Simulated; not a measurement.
# FeRuS4: levels at named points, part 3 of 4

Aim: the gap, band edges and levels at named points of FeRuS4.

DFT PBEsol, scalar-relativistic, plane waves, PAW.

## Step 4: Relaxing cell and atoms

input.yaml

```yaml
crystal:
  lattice:
    - [5.4606090645, -0.0077334426, 0.0]
    - [-0.0077334426, 5.4560184561, 0.0]
    - [0.0, 0.0, 5.463411333]
  atoms:
    - { symbol: Ru, position: [0.0, 0.0, 0.0] }
    - { symbol: Ru, position: [0.5, 0.0, 0.5] }
    - { symbol: Fe, position: [0.5, 0.5, 0.0] }
    - { symbol: Fe, position: [0.0, 0.5, 0.5] }
    - { symbol: S, position: [0.3791476173, 0.3912776704, 0.3789507852] }
    - { symbol: S, position: [0.1208523827, 0.6087223296, 0.8789507852] }
    - { symbol: S, position: [0.8893493407, 0.1237128262, 0.6107079228] }
    - { symbol: S, position: [0.6106506593, 0.8762871738, 0.1107079228] }
    - { symbol: S, position: [0.6208523827, 0.6087223296, 0.6210492148] }
    - { symbol: S, position: [0.8791476173, 0.3912776704, 0.1210492148] }
    - { symbol: S, position: [0.1106506593, 0.8762871738, 0.3892920772] }
    - { symbol: S, position: [0.3893493407, 0.1237128262, 0.8892920772] }
basis:
  ecutwfc: 420
kpoints:
  mp_grid: { grid: [8, 8, 8] }
hamiltonian:
  xc: pbesol
scf:
  occupations: { method: gaussian, width: 0.01 }
output:
  forces: true
  stress: true
  eigenvalues: true
relax:
  adjacent_minimum: "off"
  f_tol: 0.005
  max_steps: 80
  cell: { stress_tol: 0.05 }
```

Command:

```bash
dft run input.yaml --threads 4 --pin off --max-ram 10240MiB --backend cpu --events-out ev --progress --plain --runs-dir out
```

What it wrote:

```text
Warning: RAYON_NUM_THREADS=4 ignored (pool sized by the plan → 4); use --threads N
Engine: dft, x86_64-unknown-linux-gnu
Pseudopotentials: kind: paw
Pseudopotential: Ru, paw, valence charge 16, recommended cutoff 420 eV (normal), Ru.paw
Pseudopotential: Fe, paw, valence charge 16, recommended cutoff 420 eV (normal), Fe.paw
Pseudopotential: S, paw, valence charge 6, recommended cutoff 420 eV (normal), S.paw
Functional definition: PBEsol
  exchange = pbesol_x
  correlation = pbesol_c
Crystal: 12 atoms, lattice volume = 162.772 Å³
Basis set: ecut = 420 eV, 3187 PW (Γ), exchange–correlation on 80×80×80 points (8 copies of the dense FFT grid, shifted against one another)
Bands: 68, of which v1, the nominal top of the filled ones, is band 56 counted from 1 (55 counted from 0)
Symmetry: 4 space group operations
Space group: P21/c (ITA 14), of the structure as read, at distance tolerance 5.5e-5 Å
k-points: 170 of 512
Non-local potential: Ru, projectors of the file, l = 0: 3, l = 1: 2, l = 2: 2, l = 3: 1
Non-local potential: Fe, projectors of the file, l = 0: 3, l = 1: 2, l = 2: 3, l = 3: 1
Non-local potential: S, projectors of the file, l = 0: 2, l = 1: 2, l = 2: 2
PAW form: soft (Blöchl's): semilocal exchange-correlation on the pseudo side does not see the compensation charge
PAW frozen core: Ru, regenerated for the run's functional, and the local potential with it (the file was generated under x = pbe(κ = 0.804, μ = 0.2195149727645171), c = pbe(β = 0.06672455060314922))
PAW frozen core: Fe, regenerated for the run's functional, and the local potential with it (the file was generated under x = pbe(κ = 0.804, μ = 0.2195149727645171), c = pbe(β = 0.06672455060314922))
PAW frozen core: S, regenerated for the run's functional, and the local potential with it (the file was generated under x = pbe(κ = 0.804, μ = 0.2195149727645171), c = pbe(β = 0.06672455060314922))
PAW one-centre angular grid: Ru, 590 points (default); XC on 64 Gauss nodes
PAW one-centre angular grid: Fe, 590 points (default); XC on 64 Gauss nodes
PAW one-centre angular grid: S, 110 points (default); XC on 64 Gauss nodes
Initial density: superposition of atomic densities (neutral atoms: chi_scale 0, normalization atom), corrected by the library's trained network
Initial wavefunctions: pseudopotential atomic-orbital guess
Functional: x = pbesol(κ = 0.804, μ = 0.12345679012345678), c = pbesol(β = 0.046)
SCF iter   1: F=—  HF=-27618.181879 eV  |F-HF|=—  |Δ(HF+E_count)|=         —  Δρ=8.89e-3  dr2=6.69e-2  ethr=1.77e-3  ⟨swp⟩=6.1  Hψ=44131  notcnv=0
preconditioner: auto → Resta (q_TF=auto, 2.563 Å⁻¹)  ε∞=11.5  [insulator: Δε(μ)=0.254 eV  Ē_g=8.040 eV  σ=0.010 eV  W_gap=1.00  n_scr=32 (ndim 8)  ℏωp=26.0 eV  f_vac=0.000  D(μ)=0.00/eV (n_scr^D=0)  ε∞_Penn≈11.5]
SCF iter   2: F=—  HF=-27618.163830 eV  |F-HF|=—  |Δ(HF+E_count)|=   1.80e-2  Δρ=4.03e-3  dr2=1.50e-2  ethr=5.97e-5  ⟨swp⟩=3.0  Hψ=23613  notcnv=0  defer=958
SCF iter   3: F=—  HF=-27618.160495 eV  |F-HF|=—  |Δ(HF+E_count)|=   3.34e-3  Δρ=7.85e-4  dr2=9.98e-4  ethr=1.34e-5  ⟨swp⟩=2.0  Hψ=17920  notcnv=0  defer=958
SCF iter   4: F=—  HF=-27618.160361 eV  |F-HF|=—  |Δ(HF+E_count)|=   1.34e-4  Δρ=1.63e-4  dr2=3.36e-5  ethr=8.91e-7  ⟨swp⟩=2.0  Hψ=18292  notcnv=0  defer=958
SCF iter   5: F=—  HF=-27618.160401 eV  |F-HF|=—  |Δ(HF+E_count)|=   3.94e-5  Δρ=4.46e-5  dr2=1.87e-6  ethr=3.00e-8  ⟨swp⟩=2.5  Hψ=20129  notcnv=0  defer=958
SCF iter   6: F=—  HF=-27618.160401 eV  |F-HF|=—  |Δ(HF+E_count)|=   2.13e-7  Δρ=1.88e-5  dr2=5.40e-7  ethr=1.67e-9  ⟨swp⟩=2.0  Hψ=20122  notcnv=0  defer=958
SCF iter   7: F=-27618.160401 eV  HF=-27618.160401 eV  |F-HF|=2.72e-8  |Δ(HF+E_count)|=  1.46e-10  Δρ=4.65e-6  dr2=3.70e-8  ethr=8.93e-11  ⟨swp⟩=7.0  Hψ=47619  notcnv=0
SCF 1 converged in 7 iterations: F = -27618.160401 eV  dr2 = 3.70e-8
relax step   1: F+E_penalty+E_count = -27618.16040075 eV  Δ(F+E_penalty+E_count) = +0.000e0 eV  max|allowed force component| = 3.669e-2 eV/Å  Δτ_max = 0.0000 Å  P = +0.041 GPa  Ω = 162.772 Å³  (7 SCF iters, dr2 threshold 1.00e-7 eV, accepted)
Crystal: 12 atoms, lattice volume = 162.796 Å³
Basis set: ecut = 420 eV, 3191 PW (Γ), exchange–correlation on 80×80×80 points (8 copies of the dense FFT grid, shifted against one another)
Initial density: handed on by an earlier stage of this run
Initial wavefunctions: those handed on with the density
iter 1 solved again at ethr=9.47e-8 eV; its pass at ethr=3.10e-3 eV (dr2=1.06e-4 eV) is discarded
SCF iter   1: F=—  HF=-27618.160595 eV  |F-HF|=—  |Δ(HF+E_count)|=         —  Δρ=4.08e-4  dr2=1.20e-4  ethr=9.47e-8  ⟨swp⟩=3.0  Hψ=49556  notcnv=0
preconditioner: auto → Resta (q_TF=auto, 2.563 Å⁻¹)  ε∞=11.5  [insulator: Δε(μ)=0.258 eV  Ē_g=8.024 eV  σ=0.010 eV  W_gap=1.00  n_scr=32 (ndim 8)  ℏωp=26.0 eV  f_vac=0.000  D(μ)=0.00/eV (n_scr^D=0)  ε∞_Penn≈11.5]
SCF iter   2: F=—  HF=-27618.160598 eV  |F-HF|=—  |Δ(HF+E_count)|=   3.06e-6  Δρ=1.86e-4  dr2=3.45e-5  ethr=9.47e-8  ⟨swp⟩=1.2  Hψ=12780  notcnv=0
SCF iter   3: F=—  HF=-27618.160587 eV  |F-HF|=—  |Δ(HF+E_count)|=   1.09e-5  Δρ=3.32e-5  dr2=2.65e-6  ethr=3.08e-8  ⟨swp⟩=2.8  Hψ=18493  notcnv=0
SCF iter   4: F=—  HF=-27618.160586 eV  |F-HF|=—  |Δ(HF+E_count)|=   6.92e-7  Δρ=1.02e-5  dr2=2.41e-7  ethr=2.37e-9  ⟨swp⟩=2.1  Hψ=16406  notcnv=0
iter 5 did not close the SCF: its close was put off for the readings that it lacked (scf_convergence_deferred on its scf_iter line)
SCF iter   5: F=-27618.160586 eV  HF=-27618.160586 eV  |F-HF|=9.28e-9  |Δ(HF+E_count)|=   4.95e-8  Δρ=2.36e-6  dr2=1.25e-8  ethr=2.16e-10  ⟨swp⟩=2.4  Hψ=17752  notcnv=0
SCF iter   6: F=-27618.160586 eV  HF=-27618.160586 eV  |F-HF|=1.32e-9  |Δ(HF+E_count)|=   2.99e-9  Δρ=9.48e-7  dr2=1.56e-9  ethr=1.11e-11  ⟨swp⟩=2.0  Hψ=33348  notcnv=0
SCF 2 converged in 6 iterations: F = -27618.160586 eV  dr2 = 1.56e-9
relax step   2: F+E_penalty+E_count = -27618.16058604 eV  Δ(F+E_penalty+E_count) = -1.853e-4 eV  max|allowed force component| = 1.953e-2 eV/Å  Δτ_max = 0.0024 Å  P = +0.015 GPa  Ω = 162.796 Å³  energy of the carried Pulay correction = -5.656e-6 eV  (6 SCF iters, dr2 threshold 1.25e-7 eV, accepted)
Crystal: 12 atoms, lattice volume = 162.804 Å³
iter 1 solved again at ethr=2.88e-8 eV; its pass at ethr=3.10e-3 eV (dr2=3.23e-5 eV) is discarded
SCF iter   1: F=—  HF=-27618.160803 eV  |F-HF|=—  |Δ(HF+E_count)|=         —  Δρ=2.05e-4  dr2=3.87e-5  ethr=2.88e-8  ⟨swp⟩=3.0  Hψ=49762  notcnv=0
SCF iter   2: F=—  HF=-27618.160831 eV  |F-HF|=—  |Δ(HF+E_count)|=   2.77e-5  Δρ=9.88e-5  dr2=1.14e-5  ethr=2.88e-8  ⟨swp⟩=1.1  Hψ=11960  notcnv=0
SCF iter   3: F=—  HF=-27618.160827 eV  |F-HF|=—  |Δ(HF+E_count)|=   3.55e-6  Δρ=1.45e-5  dr2=6.18e-7  ethr=1.02e-8  ⟨swp⟩=2.8  Hψ=19085  notcnv=0
iter 4 did not close the SCF: its close was put off for the readings that it lacked (scf_convergence_deferred on its scf_iter line)
SCF iter   4: F=-27618.160827 eV  HF=-27618.160827 eV  |F-HF|=5.31e-8  |Δ(HF+E_count)|=   1.62e-7  Δρ=5.64e-6  dr2=6.64e-8  ethr=5.52e-10  ⟨swp⟩=2.4  Hψ=17494  notcnv=0
iter 5 did not close the SCF: its close was put off for the readings that it lacked (scf_convergence_deferred on its scf_iter line)
SCF iter   5: F=-27618.160827 eV  HF=-27618.160827 eV  |F-HF|=2.88e-9  |Δ(HF+E_count)|=   1.28e-8  Δρ=1.49e-6  dr2=3.61e-9  ethr=5.93e-11  ⟨swp⟩=2.7  Hψ=17284  notcnv=0
SCF iter   6: F=-27618.160827 eV  HF=-27618.160827 eV  |F-HF|=3.93e-10  |Δ(HF+E_count)|=  9.97e-10  Δρ=4.50e-7  dr2=4.63e-10  ethr=3.22e-12  ⟨swp⟩=1.4  Hψ=31607  notcnv=0
SCF 3 converged in 6 iterations: F = -27618.160827 eV  dr2 = 4.63e-10
relax step   3: F+E_penalty+E_count = -27618.16082678 eV  Δ(F+E_penalty+E_count) = -2.407e-4 eV  max|allowed force component| = 9.690e-3 eV/Å  Δτ_max = 0.0011 Å  P = +0.002 GPa  Ω = 162.804 Å³  energy of the carried Pulay correction = -7.763e-6 eV  (6 SCF iters, dr2 threshold 1.41e-7 eV, accepted)
[... 11 lines left out ...]
relax step   4: F+E_penalty+E_count = -27618.16084338 eV  Δ(F+E_penalty+E_count) = -1.660e-5 eV  max|allowed force component| = 8.674e-3 eV/Å  Δτ_max = 0.0011 Å  P = +0.001 GPa  Ω = 162.806 Å³  energy of the carried Pulay correction = -8.037e-6 eV  (6 SCF iters, dr2 threshold 1.06e-8 eV, accepted)
[... 11 lines left out ...]
relax step   5: F+E_penalty+E_count = -27618.16086565 eV  Δ(F+E_penalty+E_count) = -2.227e-5 eV  max|allowed force component| = 1.254e-3 eV/Å  Δτ_max = 0.0007 Å  P = +0.003 GPa  Ω = 162.799 Å³  energy of the carried Pulay correction = -6.561e-6 eV  (6 SCF iters, dr2 threshold 7.87e-9 eV, accepted)
Initial wavefunctions: pseudopotential atomic-orbital guess (no wavefunctions were taken with the density)
iter 1 solved again at ethr=7.55e-7 eV; its pass at ethr=3.10e-3 eV (dr2=8.45e-4 eV) is discarded
SCF iter   1: F=—  HF=-27618.160823 eV  |F-HF|=—  |Δ(HF+E_count)|=         —  Δρ=4.74e-5  dr2=7.64e-8  ethr=7.55e-7  ⟨swp⟩=3.0  Hψ=74976  notcnv=0
eigensolver tolerance schedule: the retry pair's looser diagonalisation over-reported the residual by 11055.01 of it (diagonalisation noise at an unbounded share of the residual, at the tolerance the schedule requests for it); recorded, not acted on — ethr = c·dr2/N_el stays at c = 1.0e-1
SCF iter   2: F=—  HF=-27618.160867 eV  |F-HF|=—  |Δ(HF+E_count)|=   4.42e-5  Δρ=2.40e-5  dr2=1.96e-8  ethr=6.83e-11  ⟨swp⟩=3.0  Hψ=26001  notcnv=0
SCF iter   3: F=—  HF=-27618.160868 eV  |F-HF|=—  |Δ(HF+E_count)|=   1.40e-6  Δρ=9.94e-7  dr2=5.30e-10  ethr=1.75e-11  ⟨swp⟩=1.0  Hψ=11560  notcnv=0
iter 4 did not close the SCF: its close was put off for the readings that it lacked (scf_convergence_deferred on its scf_iter line)
SCF iter   4: F=-27618.160868 eV  HF=-27618.160868 eV  |F-HF|=1.46e-11  |Δ(HF+E_count)|=   1.27e-9  Δρ=2.35e-7  dr2=3.84e-11  ethr=1.00e-12  ⟨swp⟩=1.3  Hψ=11628  notcnv=0
iter 5 did not close the SCF: its close was put off for the readings that it lacked (scf_convergence_deferred on its scf_iter line)
SCF iter   5: F=-27618.160868 eV  HF=-27618.160868 eV  |F-HF|=3.64e-12  |Δ(HF+E_count)|=  7.28e-12  Δρ=1.02e-7  dr2=6.75e-12  ethr=1.00e-12  ⟨swp⟩=1.0  Hψ=11560  notcnv=0
iter 6 did not close the SCF: its close was put off for the readings that it lacked (scf_convergence_deferred on its scf_iter line)
SCF iter   6: F=-27618.160868 eV  HF=-27618.160868 eV  |F-HF|=3.64e-12  |Δ(HF+E_count)|=  3.64e-12  Δρ=3.01e-8  dr2=7.24e-13  ethr=1.00e-12  ⟨swp⟩=1.0  Hψ=11560  notcnv=0
iter 7 did not close the SCF: its close was put off for the readings that it lacked (scf_convergence_deferred on its scf_iter line)
SCF iter   7: F=-27618.160868 eV  HF=-27618.160868 eV  |F-HF|=0.00e0  |Δ(HF+E_count)|=  3.64e-12  Δρ=5.35e-9  dr2=2.44e-14  ethr=1.00e-12  ⟨swp⟩=1.0  Hψ=11560  notcnv=0
SCF iter   8: F=-27618.160868 eV  HF=-27618.160868 eV  |F-HF|=3.64e-12  |Δ(HF+E_count)|=  3.64e-12  Δρ=5.78e-10  dr2=4.30e-16  ethr=1.00e-12  ⟨swp⟩=1.9  Hψ=24069  notcnv=0
SCF 6 converged in 8 iterations: F = -27618.160868 eV  dr2 = 4.30e-16
relax step   6: F+E_penalty+E_count = -27618.16086835 eV  Δ(F+E_penalty+E_count) = -2.694e-6 eV  max|allowed force component| = 1.251e-3 eV/Å  Δτ_max = 0.0000 Å  P = +0.003 GPa  Ω = 162.799 Å³  stress off target by 5.73e-3 GPa  SCF on the basis re-selected at this cell (its energy is not comparable with the rows above)  (8 SCF iters)
basis re-selected at this cell: Δ(F+E_penalty+E_count) = -2.694e-6 eV, ΔP = +0.000 GPa vs the last step (what re-selecting the basis moved, of the pressure what is left beyond the Pulay correction that the steps carried, after the strain that the cell walked since its last selection, with what the two solves' SCF thresholds leave and, on support functions, any second-order correction that the steps lacked; it is no measure of the basis error at this ecutwfc). This SCF's stress stands 5.73e-3 GPa from its target on what of the cell is left free (relax.cell.stress_tol is 5.00e-2 GPa) and its largest allowed force component is 1.25e-3 eV/Å (relax.f_tol is 5.00e-3 eV/Å): within both
SCF converged after 8 iterations
Free energy (F): -27618.160868 eV
Harris-Foulkes:  -27618.160868 eV  (|F-HF|=3.64e-12)
Internal energy: -27618.160868 eV  (E = F + TS)
E sigma→0 (E₀):  -27618.160868 eV
Fermi energy:    13.772906 eV
--- Per-component energies (eV) ---
  E_band       = -661.043133
  E_kinetic    = 2620.113405
  E_local      = -9933.912223  (includes V_loc(G=0)·N_el)
  E_nonlocal   = 1348.912067
  E_hartree    = 3937.721661
  E_xc         = -1395.866673
  E_vxc        = -1498.073965  (∫ρ·V_xc dr)
  E_paw        = -14138.516107  (= ΣΔE_a)
  E_vpaw       = -1073.526923  (= ΣTr[D̂ρ^β])
  E_aug_tail   = 0.001183  (compensation charges beyond the density's cutoff)
  E_ewald      = -10057.974772
  E_core_change = 1.360590  (= ΣΔE_core)
  E_smearing   = -0.000000  (= −TS)
  E_closure    = -0.000000  (closes the sum)
  Σ components = -27618.160868   (vs F -27618.160868, Δ=0.00e0)
--- Forces (eV/Å), atoms counted from 1 ---
  atom   1  Ru     0.00000000     0.00000000     0.00000000
  atom   2  Ru     0.00000000     0.00000000     0.00000000
  atom   3  Fe     0.00000000     0.00000000     0.00000000
  atom   4  Fe     0.00000000     0.00000000     0.00000000
  atom   5  S      0.00100344    -0.00117171     0.00092026
  atom   6  S     -0.00100344     0.00117171     0.00092026
  atom   7  S     -0.00077219    -0.00125061     0.00065181
  atom   8  S      0.00077219     0.00125061     0.00065181
  atom   9  S     -0.00100344     0.00117171    -0.00092026
  atom  10  S      0.00100344    -0.00117171    -0.00092026
  atom  11  S      0.00077219     0.00125061    -0.00065181
  atom  12  S     -0.00077219    -0.00125061    -0.00065181
  max |Σ_I F_I| component: 0.00e0 eV/Å
--- Stress (GPa, compression-positive) ---
        0.004317       0.002585       0.000000
        0.002585       0.001013       0.000000
        0.000000       0.000000       0.002934
  P = ⅓ Tr σ = 0.0028 GPa (0.028 kbar)
--- Band table (eV; the first three rows and the last of 170) ---
  k-point 0: bands = ["-72.3896", "-72.3895", "-58.2982", "-58.2974", "-38.7353", "-38.7353", "-38.7117", "-38.7111", "-38.4154", "-38.4151", "-28.4883", "-28.4807", "-28.4676", "-28.4641", "-28.2534", "-28.2518", "-3.1019", "-1.3092", "-1.1092", "-0.9245", "1.3043", "1.3386", "1.3941", "2.7022", "6.5128", "6.5939", "6.7153", "7.8894", "7.9000", "7.9505", "8.2102", "8.3733", "8.7608", "8.7969", "8.8255", "8.9181", "9.1007", "9.2508", "9.4264", "9.8085", "9.8120", "11.1225", "11.1439", "11.1649", "11.9082", "12.0591", "12.1605", "12.7686", "12.8110", "12.9459", "13.0792", "13.0797", "13.1289", "13.1462", "13.1997", "13.4220", "13.9015", "15.2374", "15.6034", "15.8694", "16.3327", "16.3810", "16.4154", "17.4507", "17.5541", "18.1401", "18.1933", "18.4405"]
  k-point 1: bands = ["-72.3896", "-72.3895", "-58.2982", "-58.2974", "-38.7353", "-38.7353", "-38.7117", "-38.7112", "-38.4154", "-38.4152", "-28.4879", "-28.4808", "-28.4676", "-28.4643", "-28.2533", "-28.2519", "-3.0422", "-1.3407", "-1.0888", "-0.9716", "1.3351", "1.3478", "1.3851", "2.5884", "6.5196", "6.6072", "6.7243", "7.6547", "7.7836", "7.8778", "8.2176", "8.4577", "8.6584", "8.7961", "8.8049", "8.9760", "9.2600", "9.4035", "9.5195", "9.8003", "10.0239", "10.9151", "10.9870", "11.4201", "12.0707", "12.1363", "12.3168", "12.7259", "12.8048", "12.8776", "13.0582", "13.0841", "13.1405", "13.1472", "13.2004", "13.4372", "14.1146", "15.2064", "15.6156", "15.8091", "16.2848", "16.3051", "16.4788", "17.2964", "17.5128", "17.9468", "18.0087", "18.3000"]
  k-point 2: bands = ["-72.3896", "-72.3895", "-58.2981", "-58.2975", "-38.7353", "-38.7353", "-38.7116", "-38.7112", "-38.4154", "-38.4152", "-28.4870", "-28.4814", "-28.4675", "-28.4648", "-28.2533", "-28.2522", "-2.8673", "-1.5212", "-1.0373", "-1.0049", "1.3605", "1.3696", "1.4284", "2.3097", "6.5069", "6.5705", "6.6814", "7.3358", "7.4931", "7.9207", "8.1202", "8.5485", "8.7253", "8.7760", "8.8286", "9.0426", "9.5600", "9.5782", "9.6702", "10.0688", "10.4209", "10.5924", "10.7653", "11.6835", "12.1315", "12.4364", "12.5760", "12.6575", "12.6954", "12.8557", "13.0109", "13.0774", "13.0916", "13.2009", "13.3795", "13.4710", "14.5875", "15.1454", "15.6869", "15.7398", "16.1450", "16.1988", "16.6000", "16.7041", "17.4204", "17.6513", "17.7186", "18.0741"]
  k-point 169: bands = ["-72.3896", "-72.3896", "-58.2978", "-58.2978", "-38.7353", "-38.7353", "-38.7114", "-38.7114", "-38.4153", "-38.4153", "-28.4855", "-28.4855", "-28.4654", "-28.4654", "-28.2527", "-28.2527", "-1.3403", "-1.3403", "-1.2405", "-1.2405", "0.5932", "0.5932", "1.0662", "1.0662", "6.7103", "6.7103", "6.8564", "6.8564", "8.2136", "8.2136", "8.2668", "8.2668", "8.4302", "8.4302", "8.7623", "8.7623", "11.1253", "11.1253", "11.3683", "11.3683", "11.6024", "11.6024", "11.6926", "11.6926", "11.8528", "11.8528", "12.0054", "12.0054", "12.2177", "12.2177", "12.3888", "12.3888", "12.7994", "12.7994", "13.1571", "13.1571", "15.0763", "15.0763", "15.5444", "15.5444", "16.5373", "16.5373", "16.8452", "16.8452", "17.0487", "17.0487", "17.4610", "17.4610"]
--- Relaxed structure (5 steps of the walk, 5 accepted, 1 SCFs on fresh bases) ---
  F+E_penalty+E_count = -27618.16086835 eV   max|allowed force component| = 1.251e-3 eV/Å   (the final SCF, on the basis selected at the relaxed cell)
  cell:  # Å, volume = 162.7995 Å³
    - [5.461568458895703, -0.006391716146161235, 9.294394588585027e-20]
    - [-0.006391722209937588, 5.457770024063705, -1.4924336423310808e-19]
    - [9.278018064167818e-20, -1.4931408019963435e-19, 5.461613852008272]
  atoms:
    - { symbol: Ru, position: [-3.1023449493145716e-22, -4.3973103800593245e-25, 4.961195974467116e-21] }
    - { symbol: Ru, position: [0.5, 1.3669108690054295e-20, 0.5000000000000001] }
    - { symbol: Fe, position: [0.5, 0.5, 4.961195974467112e-21] }
    - { symbol: Fe, position: [-8.477916467350654e-21, 0.5000000000000001, 0.5000000000000001] }
    - { symbol: S, position: [0.37878681445718687, 0.3909526349329083, 0.37882499451047186] }
    - { symbol: S, position: [0.12121318554281303, 0.6090473650670917, 0.878824994510472] }
    - { symbol: S, position: [0.8895222363118077, 0.12356684788156201, 0.6104467785136257] }
    - { symbol: S, position: [0.6104777636881926, 0.8764331521184379, 0.11044677851362557] }
    - { symbol: S, position: [0.6212131855428131, 0.6090473650670917, 0.6211750054895284] }
    - { symbol: S, position: [0.878786814457187, 0.39095263493290827, 0.12117500548952824] }
    - { symbol: S, position: [0.11047776368819263, 0.8764331521184378, 0.38955322148637445] }
    - { symbol: S, position: [0.3895222363118074, 0.123566847881562, 0.8895532214863748] }
```

Wall time 3.5 min (4 threads of Intel Xeon at 2.70GHz, shared host); peak memory 1.6 GiB.

Step by step:

```csv
step,energy from step 1 (eV/cell),largest force component (eV/Å),pressure (GPa),volume (Å³)
1,0.0000,0.0367,0.04,162.77
2,-0.0002,0.0195,0.01,162.80
3,-0.0004,0.0097,0.00,162.80
4,-0.0004,0.0087,0.00,162.81
5,-0.0005,0.0013,0.00,162.80
6,-0.0005,0.0013,0.00,162.80
```

Step 1 is the start. Step 6 repeats the geometry before it on a plane-wave basis chosen anew for that cell, so its energy need not be comparable with the rows above.

|  | before | after | change |
| --- | --- | --- | --- |
| a (Å) | 5.461 | 5.462 | 0.0 % |
| b (Å) | 5.456 | 5.458 | 0.0 % |
| c (Å) | 5.463 | 5.462 | 0.0 % |
| γ (°) | 90.16 | 90.13 | 0.0 % |
| volume (Å³/atom) | 13.56 | 13.57 | 0.0 % |
| shortest distance (Å) | 2.181 | 2.177 | -0.2 % |
| space group (0.01 Å) | P2_1/c | P2_1/c | same |

Forces and stress were held to the start's 4 operations: a distortion of lower symmetry was not tested.

[end of part 3 of 4]
